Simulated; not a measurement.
A first try at an atomisation energy of CH4BBrSi, SMILES Br[SiH]1BC1, using the program's Python interface.

Contents of `ch4bbrsi.xyz`:
```text
8

Br   -2.12100    1.55060   -0.64080
Si   -0.15920    0.59640   -0.84690
B     0.43690    0.10970    1.02150
C     0.10170   -0.95880   -0.03080
H     0.97620    1.27680   -1.50940
H     0.84820    0.41990    2.11260
H     0.89510   -1.59220   -0.38830
H    -0.88560   -1.45940    0.22640
```

Run as a notebook:

**Cell 1**
```python
from collections import Counter

import dft as az
```

**Cell 2**
```python
BASIS = 'def2-SVPD'
FUNCTIONAL = 'PBE'
```

**Cell 3**
```python
def single_point(molecule, charge=0, unpaired=0):
    calc = (
        molecule.calculation()
        .basis(gaussian=BASIS)
        .functional(FUNCTIONAL)
    )
    if charge:
        calc = calc.charge(charge)
    if unpaired:
        calc = calc.spin('collinear', total=unpaired)
    report = calc.run(threads=1).report
    if report['published_state_doubts']:
        print('  doubts:', report['published_state_doubts'])
    return report['energy_ev']
```

**Cell 4**
```python
system = az.Crystal.molecule_from_extxyz('ch4bbrsi.xyz')
```

**Cell 5**
```python
# unpaired electrons of the ground-state atoms
unpaired = {'Br': 1, 'Si': 2, 'B': 1, 'C': 2, 'H': 1}
counts = Counter(site.symbol for site in system.cartesian_sites)
atom_energy = {s: single_point(az.Crystal.molecule().atom(s, (0, 0, 0)), 0, unpaired[s]) for s in counts}
whole = single_point(system, 0, 0)
for s, e in atom_energy.items():
    print(f'{s:2s} x{counts[s]}  {e:14.5f} eV')
print(f'CH4BBrSi: {whole:.5f} eV')
split = sum(counts[s] * e for s, e in atom_energy.items()) - whole
print(f'atomisation energy (no zero-point term): {96.485332 * split:.1f} kJ/mol, {split / sum(counts.values()):.3f} eV an atom')
```
Output:
```text
Traceback (most recent call last):
  File "<cell 5>", line 4, in <module>
    atom_energy = {s: single_point(az.Crystal.molecule().atom(s, (0, 0, 0)), 0, unpaired[s]) for s in counts}
                      ~~~~~~~~~~~~^^^^^^^^^^^^^^^^^^^^^^^^^^^^^^^^^^^^^^^^^^^^^^^^^^^^^^^^^^
  File "<cell 3>", line 14, in single_point
    return report['energy_ev']
           ~~~~~~^^^^^^^^^^^^^
KeyError: 'energy_ev'
```

What is wrong, and how is it mended?

The fault: the report has no such key (the free energy stands under free_energy_ev). The change:

```diff
--- before
+++ after
@@
         print('  doubts:', report['published_state_doubts'])
-    return report['energy_ev']
+    return report['free_energy_ev']
```

The cells in order, each with its output:

(earlier cells as before)

```python
def single_point(molecule, charge=0, unpaired=0):
    calc = (
        molecule.calculation()
        .basis(gaussian=BASIS)
        .functional(FUNCTIONAL)
    )
    if charge:
        calc = calc.charge(charge)
    if unpaired:
        calc = calc.spin('collinear', total=unpaired)
    report = calc.run(threads=1).report
    if report['published_state_doubts']:
        print('  doubts:', report['published_state_doubts'])
    return report['free_energy_ev']
```

```python
system = az.Crystal.molecule_from_extxyz('ch4bbrsi.xyz')
```

```python
# unpaired electrons of the ground-state atoms
unpaired = {'Br': 1, 'Si': 2, 'B': 1, 'C': 2, 'H': 1}
counts = Counter(site.symbol for site in system.cartesian_sites)
atom_energy = {s: single_point(az.Crystal.molecule().atom(s, (0, 0, 0)), 0, unpaired[s]) for s in counts}
whole = single_point(system, 0, 0)
for s, e in atom_energy.items():
    print(f'{s:2s} x{counts[s]}  {e:14.5f} eV')
print(f'CH4BBrSi: {whole:.5f} eV')
split = sum(counts[s] * e for s, e in atom_energy.items()) - whole
print(f'atomisation energy (no zero-point term): {96.485332 * split:.1f} kJ/mol, {split / sum(counts.values()):.3f} eV an atom')
```

    Br x1    -70026.10642 eV
    Si x1     -7867.49492 eV
    B  x1      -668.91551 eV
    C  x1     -1027.28940 eV
    H  x4       -13.56840 eV
    CH4BBrSi: -79671.40638 eV
    atomisation energy (no zero-point term): 2636.6 kJ/mol, 3.416 eV an atom

Reading the output:
- Total energies depend on the basis set; only differences at equal settings carry meaning.
- The geometry is a force-field or estimated start, not a minimum of this method, and the basis set is short of its limit. All parts are taken at fixed geometry, without zero-point energy.
- This functional overbinds, so such energies come out a few per cent too high (LDA far more).
- The spin-orbit lowering of heavy atoms is left out.
- Wall time of the script: 6.6 s on 1 thread of Arm Neoverse V1, with other jobs on the host, peak memory 0.23 GiB.
